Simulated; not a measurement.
# MgCdF4: the cell at several levels of theory, part 2 of 3

The system is MgCdF4 built on the fluorite host prototype, a generated structure that needn't be the ground state.

Plane waves. The steps go on from the part before.

## Step 3: r2SCAN: cell and atoms

It starts from the cell of step 2.

input.yaml reads:

```yaml
crystal:
  lattice:
    - [3.6943121912, 0.0, 0.0]
    - [0.0, 3.6943121912, 0.0]
    - [0.0, 0.0, 5.3283780069]
  atoms:
    - { symbol: Cd, position: [0.0, 0.0, 0.0] }
    - { symbol: F, position: [0.0, 0.5, 0.73147862] }
    - { symbol: F, position: [0.0, 0.5, 0.26852138] }
    - { symbol: Mg, position: [0.5, 0.5, 0.5] }
    - { symbol: F, position: [0.5, 0.0, 0.26852138] }
    - { symbol: F, position: [0.5, 0.0, 0.73147862] }
kpoints:
  mp_grid: { grid: [6, 6, 4] }
hamiltonian:
  xc: r2scan
scf:
  occupations: { method: fermi_dirac, width: 0.02 }
relax:
  f_tol: 0.005
  cell: {}
```

On the command line:

```sh
dft run input.yaml --threads 4 --pin off --max-ram 6451MiB --backend cpu --events-out ev --progress --plain --runs-dir out
```

Output:

```text
Warning: RAYON_NUM_THREADS=4 ignored (pool sized by the plan → 4); use --threads N
Engine: dft, x86_64-unknown-linux-gnu
Pseudopotentials: kind: paw
Pseudopotential: Cd, paw, valence charge 20, recommended cutoff 500 eV (meta_gga), Cd.paw
Pseudopotential: F, paw, valence charge 7, recommended cutoff 500 eV (meta_gga), F.paw
Pseudopotential: Mg, paw, valence charge 10, recommended cutoff 500 eV (meta_gga), Mg.paw
Functional definition: r2SCAN
  parameter k0 = 0.174
  parameter k1 = 0.065
  parameter a1 = 4.9479
  exchange = r2scan_x(k0 = k0, k1 = k1, a1 = a1)
  correlation = r2scan_c
Crystal: 6 atoms, lattice volume = 72.721 Å³
Basis set: ecut = 500 eV, 1859 PW (Γ), exchange–correlation on 108×108×160 points (64 copies of the dense FFT grid, shifted against one another)
Bands: 35, of which v1, the nominal top of the filled ones, is band 29 counted from 1 (28 counted from 0)
Symmetry: 16 space group operations
Space group: P4/mmm (ITA 123), of the structure as read, at distance tolerance 4.2e-5 Å
k-points: 30 of 144
Non-local potential: Cd, projectors of the file, l = 0: 3, l = 1: 2, l = 2: 2, l = 3: 1
Non-local potential: F, projectors of the file, l = 0: 2, l = 1: 2, l = 2: 1
Non-local potential: Mg, projectors of the file, l = 0: 3, l = 1: 2, l = 2: 1
PAW form: soft (Blöchl's): semilocal exchange-correlation on the pseudo side does not see the compensation charge
PAW frozen core: Cd, regenerated for the run's functional (the file was generated under x = pbe(κ = 0.804, μ = 0.2195149727645171), c = pbe(β = 0.06672455060314922))
PAW frozen core: F, regenerated for the run's functional (the file was generated under x = pbe(κ = 0.804, μ = 0.2195149727645171), c = pbe(β = 0.06672455060314922))
PAW frozen core: Mg, regenerated for the run's functional (the file was generated under x = pbe(κ = 0.804, μ = 0.2195149727645171), c = pbe(β = 0.06672455060314922))
PAW one-centre angular grid: Cd, 590 points (default); XC on 160 Gauss nodes
PAW one-centre angular grid: F, 302 points (default); XC on 160 Gauss nodes
PAW one-centre angular grid: Mg, 302 points (default); XC on 224 Gauss nodes
Initial density: superposition of atomic densities (neutral atoms: chi_scale 0, normalization atom), corrected by the library's trained network
Initial wavefunctions: pseudopotential atomic-orbital guess
Functional: x = r2scan, c = r2scan; τ floored in thin density (d = 2e-4 eV/Å³)
SCF iter   1: F=—  HF=-13440.185224 eV  |F-HF|=—  |Δ(HF+E_count)|=         —  Δρ=1.02e-2  dr2=5.63e-2  dr2_τ=1.37e-1  ethr=1.77e-3  ⟨swp⟩=5.9  Hψ=3988  notcnv=0
preconditioner: auto → Resta (q_TF=auto, 2.627 Å⁻¹)  ε∞=3.5  [insulator: Δε(μ)=4.653 eV  Ē_g=17.976 eV  σ=0.020 eV  W_gap=1.00  n_scr=20 (ndim 8)  ℏωp=28.2 eV  f_vac=0.119  D(μ)=0.00/eV (n_scr^D=0)  ε∞_Penn≈3.5]
SCF iter   2: F=—  HF=-13440.270739 eV  |F-HF|=—  |Δ(HF+E_count)|=   8.55e-2  Δρ=4.72e-3  dr2=7.65e-3  dr2_τ=1.73e-3  ethr=9.71e-5  ⟨swp⟩=3.0  Hψ=2130  notcnv=0  defer=51
SCF iter   3: F=—  HF=-13440.270999 eV  |F-HF|=—  |Δ(HF+E_count)|=   2.60e-4  Δρ=1.64e-3  dr2=1.21e-3  dr2_τ=1.84e-4  ethr=1.32e-5  ⟨swp⟩=2.0  Hψ=1128  notcnv=0  defer=21
automatic band count: iteration 3 solves 34 bands in place of 35: the levels show a gap, and the empty bands left out lie too high to hold charge; the band table lists the bands solved (type scf.n_extra_bands for more)
SCF iter   4: F=—  HF=-13440.270939 eV  |F-HF|=—  |Δ(HF+E_count)|=   6.10e-5  Δρ=3.15e-4  dr2=3.52e-5  dr2_τ=6.59e-6  ethr=2.08e-6  ⟨swp⟩=2.8  Hψ=1797  notcnv=0  defer=21
SCF iter   5: F=—  HF=-13440.270949 eV  |F-HF|=—  |Δ(HF+E_count)|=   1.01e-5  Δρ=7.20e-5  dr2=2.49e-6  dr2_τ=4.66e-7  ethr=6.07e-8  ⟨swp⟩=2.1  Hψ=1433  notcnv=0  defer=21
SCF iter   6: F=-13440.270951 eV  HF=-13440.270951 eV  |F-HF|=3.88e-8  |Δ(HF+E_count)|=   1.98e-6  Δρ=1.11e-5  dr2=3.65e-8  dr2_τ=1.14e-8  ethr=1.72e-10  ⟨swp⟩=3.0  Hψ=4475  notcnv=0
SCF 1 converged in 6 iterations: F = -13440.270951 eV  dr2 = 3.65e-8
relax step   1: F+E_penalty+E_count = -13440.27095062 eV  Δ(F+E_penalty+E_count) = +0.000e0 eV  max|allowed force component| = 8.125e-2 eV/Å  Δτ_max = 0.0000 Å  P = -4.991 GPa  Ω = 72.721 Å³  (6 SCF iters, dr2 threshold 1.00e-7 eV, accepted)
Crystal: 6 atoms, lattice volume = 70.169 Å³
Basis set: ecut = 500 eV, 1819 PW (Γ), exchange–correlation on 108×108×160 points (64 copies of the dense FFT grid, shifted against one another)
Initial density: handed on by an earlier stage of this run
Initial wavefunctions: those handed on with the density
iter 1 solved again at ethr=3.17e-5 eV; its pass at ethr=3.10e-3 eV (dr2=1.84e-2 eV) is discarded
SCF iter   1: F=—  HF=-13440.286839 eV  |F-HF|=—  |Δ(HF+E_count)|=         —  Δρ=4.47e-3  dr2=1.82e-2  dr2_τ=1.17e-1  ethr=3.17e-5  ⟨swp⟩=1.8  Hψ=4570  notcnv=0
automatic band count: iteration 1 solves 33 bands in place of 35: the levels show a gap, and the empty bands left out lie too high to hold charge; the band table lists the bands solved (type scf.n_extra_bands for more)
preconditioner: auto → Resta (q_TF=auto, 2.643 Å⁻¹)  ε∞=3.9  [insulator: Δε(μ)=4.688 eV  Ē_g=16.840 eV  σ=0.020 eV  W_gap=1.00  n_scr=20 (ndim 8)  ℏωp=28.7 eV  f_vac=0.115  D(μ)=0.00/eV (n_scr^D=0)  ε∞_Penn≈3.9]
SCF iter   2: F=—  HF=-13440.322647 eV  |F-HF|=—  |Δ(HF+E_count)|=   3.58e-2  Δρ=2.34e-3  dr2=4.04e-3  dr2_τ=2.41e-4  ethr=3.14e-5  ⟨swp⟩=3.0  Hψ=1842  notcnv=0
SCF iter   3: F=—  HF=-13440.321608 eV  |F-HF|=—  |Δ(HF+E_count)|=   1.04e-3  Δρ=1.05e-3  dr2=6.63e-4  dr2_τ=5.61e-5  ethr=6.97e-6  ⟨swp⟩=2.0  Hψ=1708  notcnv=0
SCF iter   4: F=—  HF=-13440.321480 eV  |F-HF|=—  |Δ(HF+E_count)|=   1.28e-4  Δρ=3.22e-4  dr2=8.48e-5  dr2_τ=8.78e-6  ethr=1.14e-6  ⟨swp⟩=2.3  Hψ=1542  notcnv=0
SCF iter   5: F=—  HF=-13440.321502 eV  |F-HF|=—  |Δ(HF+E_count)|=   2.19e-5  Δρ=8.78e-5  dr2=4.85e-6  dr2_τ=4.47e-7  ethr=1.46e-7  ⟨swp⟩=2.7  Hψ=1928  notcnv=0
SCF iter   6: F=-13440.321506 eV  HF=-13440.321505 eV  |F-HF|=2.03e-7  |Δ(HF+E_count)|=   3.55e-6  Δρ=1.70e-5  dr2=2.47e-7  dr2_τ=1.36e-8  ethr=1.03e-9  ⟨swp⟩=3.0  Hψ=3864  notcnv=0
SCF 2 converged in 6 iterations: F = -13440.321506 eV  dr2 = 2.47e-7
relax step   2: F+E_penalty+E_count = -13440.32150564 eV  Δ(F+E_penalty+E_count) = -5.056e-2 eV  max|allowed force component| = 1.561e-1 eV/Å  Δτ_max = 0.0145 Å  P = -1.158 GPa  Ω = 70.169 Å³  energy of the carried Pulay correction = +2.339e-3 eV  (6 SCF iters, dr2 threshold 6.00e-7 eV, accepted)
Crystal: 6 atoms, lattice volume = 69.110 Å³
Basis set: ecut = 500 eV, 1779 PW (Γ), exchange–correlation on 108×108×160 points (64 copies of the dense FFT grid, shifted against one another)
iter 1 solved again at ethr=7.38e-6 eV; its pass at ethr=3.10e-3 eV (dr2=4.28e-3 eV) is discarded
SCF iter   1: F=—  HF=-13440.321152 eV  |F-HF|=—  |Δ(HF+E_count)|=         —  Δρ=2.71e-3  dr2=4.23e-3  dr2_τ=8.69e-2  ethr=7.38e-6  ⟨swp⟩=1.7  Hψ=4558  notcnv=0
automatic band count: iteration 1 solves 33 bands in place of 35: the levels show a gap, and the empty bands left out lie too high to hold charge; the band table lists the bands solved (type scf.n_extra_bands for more)
preconditioner: auto → Resta (q_TF=auto, 2.650 Å⁻¹)  ε∞=3.9  [insulator: Δε(μ)=4.688 eV  Ē_g=16.923 eV  σ=0.020 eV  W_gap=1.00  n_scr=20 (ndim 8)  ℏωp=28.9 eV  f_vac=0.115  D(μ)=0.00/eV (n_scr^D=0)  ε∞_Penn≈3.9]
SCF iter   2: F=—  HF=-13440.329666 eV  |F-HF|=—  |Δ(HF+E_count)|=   8.51e-3  Δρ=1.27e-3  dr2=9.95e-4  dr2_τ=8.80e-5  ethr=7.30e-6  ⟨swp⟩=2.9  Hψ=1846  notcnv=0
SCF iter   3: F=—  HF=-13440.329479 eV  |F-HF|=—  |Δ(HF+E_count)|=   1.87e-4  Δρ=4.59e-4  dr2=1.01e-4  dr2_τ=7.84e-6  ethr=1.72e-6  ⟨swp⟩=2.0  Hψ=1607  notcnv=0
SCF iter   4: F=—  HF=-13440.329484 eV  |F-HF|=—  |Δ(HF+E_count)|=   5.54e-6  Δρ=1.12e-4  dr2=1.30e-5  dr2_τ=1.56e-6  ethr=1.75e-7  ⟨swp⟩=2.1  Hψ=1689  notcnv=0
SCF iter   5: F=—  HF=-13440.329486 eV  |F-HF|=—  |Δ(HF+E_count)|=   1.58e-6  Δρ=4.53e-5  dr2=1.19e-6  dr2_τ=9.17e-8  ethr=2.25e-8  ⟨swp⟩=2.0  Hψ=1416  notcnv=0
SCF iter   6: F=-13440.329486 eV  HF=-13440.329487 eV  |F-HF|=1.55e-7  |Δ(HF+E_count)|=   5.95e-7  Δρ=2.45e-5  dr2=2.71e-7  dr2_τ=2.47e-8  ethr=1.03e-9  ⟨swp⟩=4.0  Hψ=3468  notcnv=0
SCF 3 converged in 6 iterations: F = -13440.329486 eV  dr2 = 2.71e-7
relax step   3: F+E_penalty+E_count = -13440.32948635 eV  Δ(F+E_penalty+E_count) = -7.981e-3 eV  max|allowed force component| = 5.136e-2 eV/Å  Δτ_max = 0.0178 Å  P = +0.270 GPa  Ω = 69.110 Å³  energy of the carried Pulay correction = +3.352e-3 eV  (6 SCF iters, dr2 threshold 6.00e-7 eV, accepted)
Crystal: 6 atoms, lattice volume = 69.305 Å³
Basis set: ecut = 500 eV, 1795 PW (Γ), exchange–correlation on 108×108×160 points (64 copies of the dense FFT grid, shifted against one another)
iter 1 solved again at ethr=3.29e-7 eV; its pass at ethr=3.10e-3 eV (dr2=1.91e-4 eV) is discarded
SCF iter   1: F=—  HF=-13440.328703 eV  |F-HF|=—  |Δ(HF+E_count)|=         —  Δρ=5.94e-4  dr2=1.75e-4  dr2_τ=4.19e-3  ethr=3.29e-7  ⟨swp⟩=2.0  Hψ=4506  notcnv=0
automatic band count: iteration 1 solves 33 bands in place of 35: the levels show a gap, and the empty bands left out lie too high to hold charge; the band table lists the bands solved (type scf.n_extra_bands for more)
preconditioner: auto → Resta (q_TF=auto, 2.649 Å⁻¹)  ε∞=3.9  [insulator: Δε(μ)=4.733 eV  Ē_g=16.881 eV  σ=0.020 eV  W_gap=1.00  n_scr=20 (ndim 8)  ℏωp=28.9 eV  f_vac=0.119  D(μ)=0.00/eV (n_scr^D=0)  ε∞_Penn≈3.9]
SCF iter   2: F=—  HF=-13440.329881 eV  |F-HF|=—  |Δ(HF+E_count)|=   1.18e-3  Δρ=2.74e-4  dr2=3.83e-5  dr2_τ=3.98e-6  ethr=3.02e-7  ⟨swp⟩=2.0  Hψ=1800  notcnv=0
SCF iter   3: F=—  HF=-13440.329875 eV  |F-HF|=—  |Δ(HF+E_count)|=   5.71e-6  Δρ=9.92e-5  dr2=4.69e-6  dr2_τ=4.49e-7  ethr=6.61e-8  ⟨swp⟩=2.0  Hψ=1500  notcnv=0
SCF iter   4: F=-13440.329875 eV  HF=-13440.329875 eV  |F-HF|=6.36e-8  |Δ(HF+E_count)|=   3.12e-7  Δρ=2.66e-5  dr2=5.73e-7  dr2_τ=6.31e-8  ethr=9.94e-10  ⟨swp⟩=3.0  Hψ=3997  notcnv=0
SCF 4 converged in 4 iterations: F = -13440.329875 eV  dr2 = 5.73e-7
relax step   4: F+E_penalty+E_count = -13440.32987477 eV  Δ(F+E_penalty+E_count) = -3.884e-4 eV  max|allowed force component| = 2.871e-3 eV/Å  Δτ_max = 0.0040 Å  P = -0.004 GPa  Ω = 69.305 Å³  energy of the carried Pulay correction = +3.165e-3 eV  (4 SCF iters, dr2 threshold 5.76e-7 eV, accepted)
Crystal: 6 atoms, lattice volume = 69.303 Å³
iter 1 solved again at ethr=1.05e-9 eV; its pass at ethr=3.10e-3 eV (dr2=6.11e-7 eV) is discarded
SCF iter   1: F=—  HF=-13440.329876 eV  |F-HF|=—  |Δ(HF+E_count)|=         —  Δρ=4.48e-5  dr2=7.74e-7  dr2_τ=1.00e-5  ethr=1.05e-9  ⟨swp⟩=3.0  Hψ=4762  notcnv=0
automatic band count: iteration 1 solves 33 bands in place of 35: the levels show a gap, and the empty bands left out lie too high to hold charge; the band table lists the bands solved (type scf.n_extra_bands for more)
preconditioner: auto → Resta (q_TF=auto, 2.649 Å⁻¹)  ε∞=3.9  [insulator: Δε(μ)=4.727 eV  Ē_g=16.887 eV  σ=0.020 eV  W_gap=1.00  n_scr=20 (ndim 8)  ℏωp=28.9 eV  f_vac=0.117  D(μ)=0.00/eV (n_scr^D=0)  ε∞_Penn≈3.9]
SCF iter   2: F=—  HF=-13440.329882 eV  |F-HF|=—  |Δ(HF+E_count)|=   5.70e-6  Δρ=2.52e-5  dr2=2.76e-7  dr2_τ=2.29e-8  ethr=1.05e-9  ⟨swp⟩=2.0  Hψ=1860  notcnv=0
SCF iter   3: F=—  HF=-13440.329882 eV  |F-HF|=—  |Δ(HF+E_count)|=   5.98e-8  Δρ=6.83e-6  dr2=3.34e-8  dr2_τ=2.88e-9  ethr=4.77e-10  ⟨swp⟩=3.0  Hψ=1839  notcnv=0
SCF iter   4: F=-13440.329882 eV  HF=-13440.329882 eV  |F-HF|=1.60e-9  |Δ(HF+E_count)|=   7.68e-9  Δρ=3.34e-6  dr2=3.77e-9  dr2_τ=4.17e-10  ethr=1.39e-11  ⟨swp⟩=4.0  Hψ=3458  notcnv=0
SCF 5 converged in 4 iterations: F = -13440.329882 eV  dr2 = 3.77e-9
relax step   5: F+E_penalty+E_count = -13440.32988207 eV  Δ(F+E_penalty+E_count) = -7.297e-6 eV  max|allowed force component| = 1.693e-5 eV/Å  Δτ_max = 0.0001 Å  P = -0.001 GPa  Ω = 69.303 Å³  energy of the carried Pulay correction = +3.166e-3 eV  (4 SCF iters, dr2 threshold 8.04e-9 eV, accepted)
Initial wavefunctions: pseudopotential atomic-orbital guess (no wavefunctions were taken with the density)
iter 1 solved again at ethr=6.39e-8 eV; its pass at ethr=3.10e-3 eV (dr2=3.71e-5 eV) is discarded
SCF iter   1: F=—  HF=-13440.326330 eV  |F-HF|=—  |Δ(HF+E_count)|=         —  Δρ=2.34e-4  dr2=3.85e-6  dr2_τ=1.70e-5  ethr=6.39e-8  ⟨swp⟩=3.8  Hψ=6846  notcnv=0
preconditioner: auto → Resta (q_TF=auto, 2.649 Å⁻¹)  ε∞=3.5  [insulator: Δε(μ)=4.727 eV  Ē_g=18.257 eV  σ=0.020 eV  W_gap=1.00  n_scr=20 (ndim 8)  ℏωp=28.9 eV  f_vac=0.117  D(μ)=0.00/eV (n_scr^D=0)  ε∞_Penn≈3.5]
SCF iter   2: F=—  HF=-13440.326339 eV  |F-HF|=—  |Δ(HF+E_count)|=   9.24e-6  Δρ=1.19e-4  dr2=1.09e-6  dr2_τ=1.79e-6  ethr=6.63e-9  ⟨swp⟩=2.5  Hψ=1710  notcnv=0
SCF iter   3: F=—  HF=-13440.326341 eV  |F-HF|=—  |Δ(HF+E_count)|=   1.92e-6  Δρ=2.44e-5  dr2=1.10e-7  dr2_τ=5.86e-8  ethr=1.87e-9  ⟨swp⟩=2.0  Hψ=1680  notcnv=0
SCF iter   4: F=—  HF=-13440.326341 eV  |F-HF|=—  |Δ(HF+E_count)|=   1.35e-8  Δρ=2.30e-6  dr2=1.14e-9  dr2_τ=7.85e-10  ethr=1.90e-10  ⟨swp⟩=2.0  Hψ=1680  notcnv=0
SCF iter   5: F=—  HF=-13440.326341 eV  |F-HF|=—  |Δ(HF+E_count)|=   1.54e-9  Δρ=5.66e-7  dr2=1.09e-10  dr2_τ=3.10e-11  ethr=1.97e-12  ⟨swp⟩=2.0  Hψ=1670  notcnv=0
SCF iter   6: F=-13440.326341 eV  HF=-13440.326341 eV  |F-HF|=3.64e-12  |Δ(HF+E_count)|=  1.71e-10  Δρ=7.15e-8  dr2=4.14e-12  dr2_τ=2.12e-13  ethr=1.00e-12  ⟨swp⟩=4.0  Hψ=3509  notcnv=0
SCF 6 converged in 6 iterations: F = -13440.326341 eV  dr2 = 4.14e-12
relax step   6: F+E_penalty+E_count = -13440.32634093 eV  Δ(F+E_penalty+E_count) = +3.541e-3 eV  max|allowed force component| = 2.641e-4 eV/Å  Δτ_max = 0.0000 Å  P = +0.030 GPa  Ω = 69.303 Å³  stress off target by 3.56e-2 GPa  SCF on the basis re-selected at this cell (its energy is not comparable with the rows above)  (6 SCF iters)
basis re-selected at this cell: Δ(F+E_penalty+E_count) = +3.541e-3 eV, ΔP = +0.031 GPa vs the last step (what re-selecting the basis moved, of the pressure what is left beyond the Pulay correction that the steps carried, after the strain that the cell walked since its last selection, with what the two solves' SCF thresholds leave and, on support functions, any second-order correction that the steps lacked; it is no measure of the basis error at this ecutwfc). This SCF's stress stands 3.56e-2 GPa from its target on what of the cell is left free (relax.cell.stress_tol is 5.00e-2 GPa) and its largest allowed force component is 2.64e-4 eV/Å (relax.f_tol is 5.00e-3 eV/Å): within both
SCF converged after 6 iterations
Free energy (F): -13440.326341 eV
Harris-Foulkes:  -13440.326341 eV  (|F-HF|=3.64e-12)
Internal energy: -13440.326341 eV  (E = F + TS)
E sigma→0 (E₀):  -13440.326341 eV
Fermi energy:    7.500338 eV
--- Per-component energies (eV) ---
  E_band       = -932.174218
  E_kinetic    = 1419.496996
  E_local      = -6781.523409  (includes V_loc(G=0)·N_el)
  E_nonlocal   = 425.203765
  E_hartree    = 2796.519340
  E_xc         = -513.926197
  E_vxc        = -751.202581  (∫ρ·V_xc dr)
  E_paw        = -5219.628335  (= ΣΔE_a)
  E_vpaw       = -890.579464  (= ΣTr[D̂ρ^β])
  E_aug_tail   = 0.004218  (compensation charges beyond the density's cutoff)
  E_vtau       = 53.387509  (kinetic-family band-sum trace: ∫τ·v_τ [+ j·A + Jᵃ·Aᵃ] dr)
  E_ewald      = -5565.756174
  E_core_change = -0.716545  (= ΣΔE_core)
  E_smearing   = -0.000000  (= −TS)
  E_closure    = -0.000000  (closes the sum)
  Σ components = -13440.326341   (vs F -13440.326341, Δ=0.00e0)
--- Forces (eV/Å), atoms counted from 1 ---
  atom   1  Cd     0.00000000     0.00000000     0.00000000
  atom   2  F     -0.00000000     0.00000000     0.00026414
  atom   3  F      0.00000000    -0.00000000    -0.00026414
  atom   4  Mg     0.00000000     0.00000000     0.00000000
  atom   5  F      0.00000000     0.00000000    -0.00026414
  atom   6  F     -0.00000000    -0.00000000     0.00026414
  max |Σ_I F_I| component: 1.73e-18 eV/Å
--- Stress (GPa, compression-positive) ---
        0.027402      -0.000000      -0.000000
       -0.000000       0.027402       0.000000
       -0.000000       0.000000       0.035631
  P = ⅓ Tr σ = 0.0301 GPa (0.301 kbar)
--- Relaxed structure (5 steps of the walk, 5 accepted, 1 SCFs on fresh bases) ---
  F+E_penalty+E_count = -13440.32634093 eV   max|allowed force component| = 2.641e-4 eV/Å   (the final SCF, on the basis selected at the relaxed cell)
  cell:  # Å, volume = 69.3029 Å³
    - [3.6340405502170383, 1.2997500884679311e-33, -7.777196403556052e-34]
    - [1.2997500884679311e-33, 3.6340405502170383, 8.522951399789712e-35]
    - [-8.451318709490598e-34, 1.2292817835128789e-34, 5.247732722191442]
  atoms:
    - { symbol: Cd, position: [2.4226842084571426e-33, 2.2400598004417247e-36, -5.426052336284516e-20] }
    - { symbol: F, position: [-3.9566741421858325e-34, 0.5, 0.7315676082381706] }
    - { symbol: F, position: [-3.891509434248345e-34, 0.5, 0.26843239176182937] }
    - { symbol: Mg, position: [0.5, 0.5, 0.5] }
    - { symbol: F, position: [0.5, -3.054627000602377e-36, 0.26843239176182937] }
    - { symbol: F, position: [0.5, -6.312895801244917e-36, 0.7315676082381706] }
```

It took 6.2 s on 4 threads of Intel Xeon 6975P-C (Granite Rapids), shared host; peak memory 0.57 GiB.

The path of the relaxation:

```csv
step,energy change (meV/atom),largest force (eV/Å),pressure (GPa),volume (Å³/atom)
1,0.0,0.0813,-4.99,12.120
2,-8.4,0.1561,-1.16,11.695
3,-9.8,0.0514,0.27,11.518
4,-9.8,0.0029,0.00,11.551
5,-9.8,0.0000,0.00,11.550
6,-9.2,0.0003,0.03,11.550
```

Step 6 solves the same cell on a plane-wave basis chosen anew, so the energy can jump there without a move.

The table lists every geometry solved, with passes on a fresh basis, whose energies don't compare exactly with the rows above.

|  | before | after | change |
| --- | --- | --- | --- |
| a (Å) | 3.694 | 3.634 | -1.63 % |
| c (Å) | 5.328 | 5.248 | -1.51 % |
| volume (Å³/atom) | 12.120 | 11.550 | -4.70 % |
| shortest distance (Å) | 2.221 | 2.186 | -1.58 % |
| space group | P4/mmm | P4/mmm | same |

(Part 2 of 3 ends here.)
